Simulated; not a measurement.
**Np⁷⁶⁺ in [Ne] 3s1 3p5 4f1: an all-electron calculation**

One table from this session's results is given with a row withheld; the runs are named, their logs left out.

Program: a radial shooting solver on a logarithmic mesh, Libxc functionals. Level of theory: Dirac Kohn-Sham, BLYP, spin-unpolarised, spherical densities, point nucleus; open shells fill j = l - 1/2 first. These are calculated values, not measurements, unless marked.

## What is computed

| Item | Value |
| --- | --- |
| element | neptunium (Z = 93) |
| charge | +76 |
| electrons | 17 |
| configuration | [Ne] 3s1 3p5 4f1 |

Set-up of the first run:

Settings of this run:

```text
Z 93
configuration [Ne] 3s1 3p5 4f1
relativity Dirac
functional b88,lyp
spin unpolarised
j_filling energy
nucleus point
c 137.035999084
```

The run is started by

```
$ python run_ks.py task.json out
```

This one command runs every case of the session in turn.

One of the session's tables, all rows but one given; the rest of the session is left out.

It belongs to the step «Radial structure». From the orbitals of this run (lengths in bohr):

| level | <r> | outermost maximum (interpolated) | 90 % within | nodes |
| --- | --- | --- | --- | --- |
| 1s1/2 | 0.01341 | 0.00795 | 0.0249 | 0 |
| 2s1/2 | 0.05505 | 0.0475 | 0.0870 | 1 |
| 2p1/2 | 0.04450 | 0.0338 | 0.0753 | 0 |
| 2p3/2 | 0.05459 | 0.0427 | 0.0885 | 0 |
| 3s1/2 | 0.1360 | 0.130 | 0.200 | 2 |
| 3p1/2 | 0.1267 | 0.119 | 0.191 | 1 |
| 3p3/2 | 0.1420 | 0.135 | 0.211 | 1 |
| 4f5/2 | ? | ? | ? | ? |
| 4f7/2 | 0.2258 | 0.200 | 0.328 | 0 |

**Question.** Estimate the row for 4f5/2.

**Answer.** <r>: 0.2230; outermost maximum (interpolated): 0.197; 90 % within: 0.325; nodes: 0. In the column «<r>» it lies between 3p3/2 (0.1420) and 4f7/2 (0.2258).

The run behind this needed 0.1 s of wall time on one thread of Arm Neoverse N1. The host was shared with other jobs, which can slow a run.
